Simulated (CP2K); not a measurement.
# IPEA1-xTB run of InSi2H7 (SMILES [SiH3][SiH2][InH2])

What is the energy change on altering one bond length of InSi2H7 at IPEA1-xTB? 

Program for the calculation: CP2K 2026.2.

2 further runs of the same task are left out: 2 set aside as unsound or not needed.

### 1 The structure to begin with

InSi2H7 has 10 atoms, charge 0, and is taken as a singlet. As SMILES, `[SiH3][SiH2][InH2]`. Geometry: relaxed at PBE0-D4/def2-TZVP.

Bond lengths: Si1–Si2 2.340 Å, Si2–In3 2.571 Å, Si1–H4 1.488 Å, Si1–H5 1.489 Å, Si1–H6 1.489 Å, Si2–H7 1.491 Å, Si2–H8 1.492 Å, In3–H9 1.728 Å, In3–H10 1.729 Å. Some angles: Si1–Si2–In3 110.2°, Si1–Si2–H7 108.2°, Si1–Si2–H8 107.8°, In3–Si2–H7 111.9°, In3–Si2–H8 111.0°, Si2–Si1–H4 112.1°, Si2–Si1–H5 109.8°, Si2–Si1–H6 109.8°, Si2–In3–H9 121.0°, Si2–In3–H10 120.2°.

### 2 Energy and forces at IPEA1-xTB

The input, molecule.pdb:

```
HETATM    1 Si   MOL A   1      -1.451   0.732  -0.822  1.00  0.00          SI
HETATM    2 Si   MOL A   1       0.023  -0.983  -0.222  1.00  0.00          SI
HETATM    3 In   MOL A   1       1.885  -0.063   1.293  1.00  0.00          IN
HETATM    4 H    MOL A   1      -2.541   0.249  -1.712  1.00  0.00           H
HETATM    5 H    MOL A   1      -0.708   1.812  -1.528  1.00  0.00           H
HETATM    6 H    MOL A   1      -2.066   1.320   0.400  1.00  0.00           H
HETATM    7 H    MOL A   1      -0.761  -2.057   0.452  1.00  0.00           H
HETATM    8 H    MOL A   1       0.589  -1.558  -1.477  1.00  0.00           H
HETATM    9 H    MOL A   1       1.761  -0.161   3.014  1.00  0.00           H
HETATM   10 H    MOL A   1       3.269   0.708   0.601  1.00  0.00           H
END
```

The input, calc.inp:

```
&FORCE_EVAL
  METHOD QS
  &DFT
    CHARGE 0
    MULTIPLICITY 1
    &QS
      METHOD XTB
      EPS_DEFAULT 1.0E-10
      &XTB
        GFN_TYPE TBLITE
        &TBLITE
          METHOD IPEA1
        &END
        CHECK_ATOMIC_CHARGES F
      &END
    &END
    &POISSON
      PERIODIC NONE
      POISSON_SOLVER ANALYTIC
    &END
    &SCF
      SCF_GUESS ATOMIC
      EPS_SCF 1.0E-07
      MAX_SCF 150
      ADDED_MOS 8
      &DIAGONALIZATION
        ALGORITHM STANDARD
      &END
      &MIXING
        METHOD DIRECT_P_MIXING
        ALPHA 0.4
      &END
      &SMEAR ON
        METHOD FERMI_DIRAC
        ELECTRONIC_TEMPERATURE [K] 300
      &END
    &END
    &PRINT
      &MOMENTS
        PERIODIC F
        REFERENCE COM
        MAX_MOMENT 1
      &END
      &MO ON
        ENERGIES T
        OCCUPATION_NUMBERS T
        NDIGITS 6
        &EACH
          QS_SCF 0
        &END
        ADD_LAST NUMERIC
      &END
      &HIRSHFELD OFF
      &END
    &END
  &END
  &SUBSYS
    &CELL
      ABC [angstrom] 15.8 13.9 14.7
      PERIODIC NONE
    &END
    &TOPOLOGY
      COORD_FILE_NAME molecule.pdb
      COORD_FILE_FORMAT PDB
      CONN_FILE_FORMAT OFF
      &CENTER_COORDINATES
      &END
    &END
  &END
  &PRINT
    &FORCES ON
    &END
  &END
&END

&GLOBAL
  PROJECT calc
  RUN_TYPE ENERGY_FORCE
  PRINT_LEVEL MEDIUM
&END
```

The run is started by

```
$ OMP_NUM_THREADS=1 cp2k.psmp -i calc.inp > calc.out 2>&1
```

Standard output, shortened:

```text
CP2K| version string:                                       CP2K version 2026.2
[...]
 GLOBAL| Method name                                                        CP2K
[...]
 GLOBAL| Run type                                                   ENERGY_FORCE
[...]
                             - Atoms:                                         10
[...]
                             - Spherical basis functions:                     41
[...]
 Number of electrons:                                                         18
[...]
  *** SCF run converged in    12 steps ***
[...]
  Fermi energy:                                                -0.32954497067943
[...]
 TB_DIPOLE| Moment [Debye]         -0.80776662      -0.36665934      -0.63670859
 TB_DIPOLE| Derivative [a.u.]       0.00000000       0.00000000       0.00000000
[...]
 ENERGY| Total FORCE_EVAL ( QS ) energy [hartree]             -9.152734811148550
 FORCES| Atomic forces [hartree/bohr]
 FORCES|   Atom     x               y               z               |f|
 FORCES|      1 -8.26438523E-04 -2.27087689E-03 -1.05179376E-03   2.63555546E-03
 FORCES|      2 -1.44260340E-02 -3.62731135E-03 -1.15164221E-02   1.88121190E-02
 FORCES|      3  2.52292151E-03 -1.67962840E-03  1.25490914E-03   3.28040873E-03
 FORCES|      4  1.23742486E-02  1.07440033E-02  1.13953575E-02   1.99602055E-02
 FORCES|      5 -1.28241538E-02 -1.14046218E-02  8.54194920E-03   1.91700083E-02
 FORCES|      6  5.63964481E-03 -4.71048905E-03 -1.77039035E-02   1.91682680E-02
 FORCES|      7  7.68891395E-03  6.64544697E-03 -9.75815518E-03   1.40891077E-02
 FORCES|      8 -7.71256263E-03  1.18865118E-03  1.21041244E-02   1.44016090E-02
 FORCES|      9  3.47889118E-03  2.43882319E-03  4.07871861E-03   5.88952357E-03
 FORCES|     10  4.08456896E-03  2.67600290E-03  2.65521573E-03   5.55831501E-03
 FORCES| Sum     7.71951947E-17  1.30104261E-16 -1.43982049E-16
 FORCES| Total atomic force                                       2.08846946E-16
[...]
```

Run time: 0.47 s. Hardware: 1 thread of Arm Neoverse N1, shared host; peak memory 0.14 GiB.

### 3 The distorted shape, same level

The input, molecule.pdb:

```
HETATM    1 Si   MOL A   1      -1.711   0.354  -0.575  1.00  0.00          SI
HETATM    2 Si   MOL A   1      -0.237  -1.361   0.025  1.00  0.00          SI
HETATM    3 In   MOL A   1       1.625  -0.441   1.540  1.00  0.00          IN
HETATM    4 H    MOL A   1      -2.801  -0.129  -1.464  1.00  0.00           H
HETATM    5 H    MOL A   1      -0.708   1.812  -1.528  1.00  0.00           H
HETATM    6 H    MOL A   1      -2.326   0.943   0.648  1.00  0.00           H
HETATM    7 H    MOL A   1      -1.021  -2.435   0.699  1.00  0.00           H
HETATM    8 H    MOL A   1       0.329  -1.936  -1.230  1.00  0.00           H
HETATM    9 H    MOL A   1       1.501  -0.539   3.261  1.00  0.00           H
HETATM   10 H    MOL A   1       3.009   0.330   0.848  1.00  0.00           H
END
```

The input, mol.inp:

```
&GLOBAL
 PROJECT mol
 RUN_TYPE ENERGY_FORCE
 PRINT_LEVEL MEDIUM
&END GLOBAL

&FORCE_EVAL
 METHOD QUICKSTEP
 &DFT
  # Quickstep
  &QS
   METHOD XTB
   EPS_DEFAULT 1.0E-10
   &XTB
    GFN_TYPE TBLITE
    &TBLITE
     METHOD IPEA1
    &END TBLITE
    CHECK_ATOMIC_CHARGES F
   &END XTB
  &END QS
  # cluster boundary conditions
  &POISSON
   PERIODIC NONE
   POISSON_SOLVER ANALYTIC
  &END POISSON
  # self-consistent field
  &SCF
   SCF_GUESS ATOMIC
   EPS_SCF 1.0E-07
   MAX_SCF 150
   ADDED_MOS 8
   &DIAGONALIZATION
    ALGORITHM STANDARD
   &END DIAGONALIZATION
   &MIXING
    METHOD DIRECT_P_MIXING
    ALPHA 0.4
   &END MIXING
   &SMEAR ON
    METHOD FERMI_DIRAC
    ELECTRONIC_TEMPERATURE [K] 300
   &END SMEAR
  &END SCF
  # extra output
  &PRINT
   &MOMENTS
    PERIODIC F
    REFERENCE COM
    MAX_MOMENT 1
   &END MOMENTS
   &MO ON
    ENERGIES T
    OCCUPATION_NUMBERS T
    NDIGITS 6
    &EACH
     QS_SCF 0
    &END EACH
    ADD_LAST NUMERIC
   &END MO
   &HIRSHFELD OFF
   &END HIRSHFELD
  &END PRINT
 &END DFT
 &SUBSYS
  # vacuum box
  &CELL
   ABC 15.8 14.2 14.8
   PERIODIC NONE
  &END CELL
  &TOPOLOGY
   COORD_FILE_NAME molecule.pdb
   COORD_FILE_FORMAT PDB
   CONN_FILE_FORMAT OFF
   &CENTER_COORDINATES
   &END CENTER_COORDINATES
  &END TOPOLOGY
 &END SUBSYS
 &PRINT
  &FORCES ON
  &END FORCES
 &END PRINT
&END FORCE_EVAL
```

The run is started by

```
$ OMP_NUM_THREADS=1 cp2k.psmp -i mol.inp > mol.out 2>&1
```

Standard output, shortened:

```text
CP2K| version string:                                       CP2K version 2026.2
[...]
 GLOBAL| Method name                                                        CP2K
[...]
 GLOBAL| Run type                                                   ENERGY_FORCE
[...]
                             - Atoms:                                         10
[...]
                             - Spherical basis functions:                     41
[...]
 Number of electrons:                                                         18
[...]
  *** SCF run converged in    13 steps ***
[...]
  Fermi energy:                                                -0.33197705546127
[...]
 TB_DIPOLE| Moment [Debye]         -1.23427581      -0.57574222      -0.60625594
 TB_DIPOLE| Derivative [a.u.]       0.00000000       0.00000000       0.00000000
[...]
 ENERGY| Total FORCE_EVAL ( QS ) energy [hartree]             -9.092518458405904
 FORCES| Atomic forces [hartree/bohr]
 FORCES|   Atom     x               y               z               |f|
 FORCES|      1  1.79566496E-02  2.72229677E-02 -1.92388079E-02   3.78637421E-02
 FORCES|      2 -1.25742637E-02 -9.73349461E-04 -1.35106920E-02   1.84823785E-02
 FORCES|      3  2.26431145E-03 -4.70523117E-04  3.00173053E-04   2.33208108E-03
 FORCES|      4  1.48554873E-02  1.40127706E-02  1.03628661E-02   2.29004855E-02
 FORCES|      5 -3.64746118E-02 -5.08557719E-02  3.44317915E-02   7.14300714E-02
 FORCES|      6  7.96555858E-03 -2.91853060E-03 -2.10675947E-02   2.27114837E-02
 FORCES|      7  6.78386123E-03  7.58640182E-03 -1.02471351E-02   1.44422312E-02
 FORCES|      8 -8.01325194E-03  1.42530292E-03  1.23006507E-02   1.47495662E-02
 FORCES|      9  3.38279012E-03  2.44976005E-03  3.90632828E-03   5.71874059E-03
 FORCES|     10  3.85346922E-03  2.52097201E-03  2.76242009E-03   5.36986869E-03
 FORCES| Sum     3.81639165E-17  9.15066634E-17  1.00613962E-16
 FORCES| Total atomic force                                       1.41255525E-16
[...]
```

Wall time 0.46 s (1 thread of Arm Neoverse N1, shared host); peak memory 0.14 GiB.

### 4 Summary of results

Level: IPEA1-xTB.

| quantity | value |
| --- | --- |
| first shape: total energy | -9.15273 Eh |
| first shape: dipole moment (from atomic charges alone) | 1.09 D |
| first shape: HOMO energy | -11.23 eV |
| first shape: LUMO energy | -8.07 eV |
| first shape: HOMO–LUMO gap | 3.16 eV |
| first shape: largest force on an atom | 1.026 eV/Å |
| distorted shape: total energy | -9.09252 Eh |
| distorted shape: dipole moment (from atomic charges alone) | 1.49 D |
| distorted shape: HOMO energy | -11.18 eV |
| distorted shape: LUMO energy | -8.14 eV |
| distorted shape: HOMO–LUMO gap | 3.05 eV |
| distorted shape: largest force on an atom | 3.673 eV/Å |
| energy change with the Si1–H5 bond stretched from 1.489 to 2.010 Å | 1.639 eV |

**Reading.** With the Si1–H5 bond stretched from 1.489 to 2.010 Å the energy rises by 1.64 eV (158 kJ/mol). The first shape isn't relaxed at this level, so the change isn't measured from a minimum. The largest force (first shape) is 1.03 eV/Å: the shape isn't a stationary point for this species at this level. The dipole (first shape) comes from point charges on the atoms alone, without atomic dipoles, so it is partial. The dipole (distorted shape) comes from point charges on the atoms alone, without atomic dipoles, so it is partial.
